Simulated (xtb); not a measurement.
# One shape, several levels: triplet C4H5OSe−

We compute a comparison of 3 runs (GFN2-xTB, GFN0-xTB, GFN1-xTB) of triplet C4H5OSe−. 

Program for the calculation: xtb 6.7.1.

1 further run of the same task is left out (set aside as unsound or not needed).

## 1. The structure to begin with

C4H5OSe−: 11 atoms, total charge -1, spin state triplet. As SMILES of the parent species, `[O-]C1=C[Se]CC1`. The shape comes from GFN2-xTB, which is rough for such elements, and wasn't checked as a minimum. This is one conformer, not always the lowest. That shape belongs to the parent species and isn't relaxed for this state.

Bond lengths: O1–C2 1.253 Å, C2–C3 1.363 Å, C3–Se4 1.915 Å, Se4–C5 1.981 Å, C2–C6 1.556 Å, C5–C6 1.509 Å, C3–H7 1.075 Å, C5–H8 1.094 Å, C5–H9 1.093 Å, C6–H10 1.093 Å, C6–H11 1.095 Å. Some angles: O1–C2–C3 126.6°, O1–C2–C6 120.5°, C3–C2–C6 113.0°, C2–C3–Se4 115.6°, C3–Se4–C5 86.1°, Se4–C5–C6 106.7°, C2–C6–C5 110.3°, C2–C3–H7 126.9°, Se4–C3–H7 117.5°, Se4–C5–H8 106.2°.

## 2. Energy and forces at GFN2-xTB (run 1)

Contents of mol.coord:

```
$coord
      3.986887485952     -1.384054310937      1.641605084462  o
      2.137922753834     -0.674518842924      0.342701832701  c
      1.863591212322     -0.930482246504     -2.206236353239  c
     -1.216511192728      0.371595745146     -3.587739533908  se
     -2.456266016789      0.476513339586     -0.057050831702  c
     -0.153937090112      0.657190054361      1.614430822790  c
      3.213913911935     -1.718025608942     -3.504875043343  h
     -3.484787254639     -1.290966402038      0.246722642831  h
     -3.759326666024      2.069533565384      0.126517164044  h
     -0.504632464320     -0.211120202643      3.455893342193  h
      0.373164217830      2.634334909512      1.928011975911  h
$end
```

Launch:

```console
xtb mol.coord --chrg -1 --uhf 2 --grad --gfn 2 --json -P 1 > run.log 2> xtb.err
```

Output:

```text
* xtb version 6.7.1
[...]
          :  # basis functions                  35          :
[...]
          :  # electrons                        34          :
[...]
          :  Hamiltonian                  GFN2-xTB          :
[...]
          :  net charge                         -1          :
          :  unpaired electrons                  2          :
[...]
   *** convergence criteria satisfied after 12 iterations ***
[...]
         ::                     SUMMARY                     ::
         :::::::::::::::::::::::::::::::::::::::::::::::::::::
         :: total energy             -18.448373671667 Eh    ::
         :: gradient norm              0.101857398132 Eh/a0 ::
         :: HOMO-LUMO gap              1.242337550374 eV    ::
         ::.................................................::
         :: SCC energy               -18.635082612430 Eh    ::
         :: -> isotropic ES            0.124596143413 Eh    ::
         :: -> anisotropic ES         -0.000966645830 Eh    ::
         :: -> anisotropic XC          0.001966129921 Eh    ::
         :: -> dispersion             -0.009037063140 Eh    ::
         :: repulsion energy           0.186708940763 Eh    ::
         :: add. restraining           0.000000000000 Eh    ::
         :: total charge              -1.000000000000 e     ::
         :::::::::::::::::::::::::::::::::::::::::::::::::::::
[...]
        18        1.0000           -0.0628780              -1.7110 (HOMO)
        19                         -0.0172230              -0.4687 (LUMO)
[...]
     #   Z          covCN         q      C6AA      α(0)
     1   8 o        0.857    -0.527    24.400     6.623
     2   6 c        2.891     0.197    23.817     8.001
     3   6 c        2.891    -0.040    28.992     8.828
     4  34 se       2.083    -0.527   254.228    27.783
     5   6 c        3.791    -0.017    20.890     6.509
     6   6 c        3.873    -0.048    21.382     6.575
     7   1 h        0.926     0.010     2.882     2.655
     8   1 h        0.924    -0.018     3.387     2.878
     9   1 h        0.924    -0.017     3.369     2.871
    10   1 h        0.924    -0.011     3.255     2.822
    11   1 h        0.924    -0.002     3.092     2.750
[...]
          | TOTAL ENERGY              -18.448373671667 Eh   |
          | GRADIENT NORM               0.101857398132 Eh/α |
          | HOMO-LUMO GAP               1.242337550374 eV   |
           -------------------------------------------------
[...]
```

Standard error:

```text
normal termination of xtb
```

Run time: 0.042 s. Hardware: 1 thread of Intel Xeon Platinum 8488C (Sapphire Rapids), shared host.

## 3. Energy and forces at GFN0-xTB (run 2)

Contents of .CHRG:

```
-1
```

Contents of .UHF:

```
2
```

Contents of in.coord:

```
$coord angs
     2.1097700    -0.7324100     0.8687000  O
     1.1313400    -0.3569400     0.1813500  C
     0.9861700    -0.4923900    -1.1674900  C
    -0.6437500     0.1966400    -1.8985500  Se
    -1.2998000     0.2521600    -0.0301900  C
    -0.0814600     0.3477700     0.8543200  C
     1.7007300    -0.9091400    -1.8547000  H
    -1.8440700    -0.6831500     0.1305600  H
    -1.9893500     1.0951500     0.0669500  H
    -0.2670400    -0.1117200     1.8287800  H
     0.1974700     1.3940300     1.0202600  H
$end
```

Launch:

```console
xtb --json --grad --gfn0 -- in.coord > xtb.out
```

Output:

```text
* xtb version 6.7.1
[...]
[WARNING] Please study the warnings concerning your input carefully
-1- prog_main_parseArguments: The use of '--gfn0' is discouraged, please use '--gfn 0' next time
########################################################################
[...]
          :  # basis functions                  40          :
[...]
          :  # electrons                        34          :
[...]
 Zeroth order Hamiltonian       ...        0 min,  0.000 sec ( 11.156%)
[...]
         ::                     SUMMARY                     ::
         :::::::::::::::::::::::::::::::::::::::::::::::::::::
         :: total energy             -19.066647453132 Eh    ::
         :: gradient norm              0.095240355424 Eh/a0 ::
         :: HOMO-LUMO gap              1.073933049385 eV    ::
         ::.................................................::
         :: H0 energy                -18.030537052418 Eh    ::
         :: repulsion energy           0.193205595705 Eh    ::
         :: electrostat energy        -1.212452498153 Eh    ::
         :: -> Gsolv                   0.000000000000 Eh    ::
         ::    -> Gsasa                0.000000000000 Eh    ::
         ::    -> Gshift               0.000000000000 Eh    ::
         :: dispersion energy         -0.003970127101 Eh    ::
         :: short-range corr.         -0.012893371165 Eh    ::
         :: add. restraining           0.000000000000 Eh    ::
         :: total charge              -1.000000000000 e     ::
         :::::::::::::::::::::::::::::::::::::::::::::::::::::
[...]
        18        1.0000           -0.2652311              -7.2173 (HOMO)
        19                         -0.2257648              -6.1434 (LUMO)
[...]
     #   Z          covCN         q      C6AA      α(0)
     1   8 O        0.857    -0.716    29.066     7.234
     2   6 C        2.891     0.420    21.060     7.500
     3   6 C        2.891    -0.193    34.862     9.650
     4  34 Se       2.083    -0.389   240.745    27.109
     5   6 C        3.791    -0.060    24.253     7.099
     6   6 C        3.873    -0.186    26.954     7.474
     7   1 H        0.926     0.060     2.200     2.319
     8   1 H        0.924     0.009     2.900     2.663
     9   1 H        0.924    -0.005     3.144     2.773
    10   1 H        0.924     0.031     2.572     2.508
    11   1 H        0.924     0.029     2.607     2.525
[...]
          | TOTAL ENERGY              -19.066647453132 Eh   |
          | GRADIENT NORM               0.095240355424 Eh/α |
          | HOMO-LUMO GAP               1.073933049385 eV   |
           -------------------------------------------------
[...]
```

Standard error:

```text
normal termination of xtb
```

Wall time 0.038 s (1 thread of Intel Xeon Platinum 8488C (Sapphire Rapids), shared host).

## 4. Energy and forces at GFN1-xTB (run 3)

Contents of input.xyz:

```xyz
11
C4H5OSe
O      2.10977    -0.73241     0.86870
C      1.13134    -0.35694     0.18135
C      0.98617    -0.49239    -1.16749
Se    -0.64375     0.19664    -1.89855
C     -1.29980     0.25216    -0.03019
C     -0.08146     0.34777     0.85432
H      1.70073    -0.90914    -1.85470
H     -1.84407    -0.68315     0.13056
H     -1.98935     1.09515     0.06695
H     -0.26704    -0.11172     1.82878
H      0.19747     1.39403     1.02026
```

Launch:

```console
xtb input.xyz --json --grad -c -1 -u 2 --gfn 1 | tee out.txt
```

Output:

```text
* xtb version 6.7.1
[...]
          :  # basis functions                  40          :
[...]
          :  # electrons                        34          :
[...]
          :  Hamiltonian                  GFN1-xTB          :
[...]
          :  net charge                         -1          :
          :  unpaired electrons                  2          :
[...]
   *** convergence criteria satisfied after 13 iterations ***
[...]
         ::                     SUMMARY                     ::
         :::::::::::::::::::::::::::::::::::::::::::::::::::::
         :: total energy             -19.275479205129 Eh    ::
         :: gradient norm              0.088022101856 Eh/a0 ::
         :: HOMO-LUMO gap              0.522305580534 eV    ::
         ::.................................................::
         :: SCC energy               -19.454269569790 Eh    ::
         :: -> electrostatic           0.165927300982 Eh    ::
         :: repulsion energy           0.183373119176 Eh    ::
         :: dispersion energy         -0.004582754515 Eh    ::
         :: halogen bond corr.         0.000000000000 Eh    ::
         :: add. restraining           0.000000000000 Eh    ::
         :: total charge              -1.000000000000 e     ::
         :::::::::::::::::::::::::::::::::::::::::::::::::::::
[...]
        18        1.0000           -0.0086895              -0.2365 (HOMO)
        19        0.0000            0.0105049               0.2859 (LUMO)
[...]
     #   Z sym  total        # sym  WBO       # sym  WBO       # sym  WBO
 ---------------------------------------------------------------------------
     1   8 O    1.801 --     2 C    1.492     3 C    0.108     4 Se   0.107
     2   6 C    3.922 --     1 O    1.492     3 C    1.403     6 C    0.936
     3   6 C    3.881 --     2 C    1.403     4 Se   1.293     7 H    0.985
                             1 O    0.108
     4  34 Se   2.395 --     3 C    1.293     5 C    0.827     1 O    0.107
     5   6 C    3.922 --     6 C    1.033     9 H    0.995     8 H    0.987
                             4 Se   0.827
     6   6 C    3.990 --     5 C    1.033    10 H    0.975    11 H    0.970
                             2 C    0.936
     7   1 H    1.036 --     3 C    0.985
     8   1 H    1.041 --     5 C    0.987
     9   1 H    1.070 --     5 C    0.995
    10   1 H    1.020 --     6 C    0.975
[...]
          | TOTAL ENERGY              -19.275479205129 Eh   |
          | GRADIENT NORM               0.088022101856 Eh/α |
          | HOMO-LUMO GAP               0.522305580534 eV   |
           -------------------------------------------------
[...]
```

Standard error:

```text
normal termination of xtb
```

Run time: 0.047 s. Hardware: 1 thread of Intel Xeon Platinum 8488C (Sapphire Rapids), shared host.

## 5. The series

| run | level | energy (Eh) | HOMO energy (eV) | LUMO energy (eV) | dispersion energy (kJ/mol) | wall time |
| --- | --- | --- | --- | --- | --- | --- |
| 1 | GFN2-xTB | -18.448374 | -1.71 | -0.47 | -23.73 | 0.042 s |
| 2 | GFN0-xTB | -19.066647 | -7.22 | -6.14 | -10.42 | 0.038 s |
| 3 | GFN1-xTB | -19.275479 | -0.24 | 0.29 | -12.03 | 0.047 s |

## 6. Outcome

| quantity | value |
| --- | --- |
| run 3: total energy | -19.27548 Eh |
| run 3: HOMO energy (partly filled) | -0.24 eV |
| run 3: LUMO energy | 0.29 eV |
| run 3: dispersion energy | -12.03 kJ/mol |
| run 3: largest force on an atom | 3.460 eV/Å |

In words: Force-field and semi-empirical energies have zeros of their own, so their totals don't compare. All runs together took 0.13 s, the longest 0.047 s.
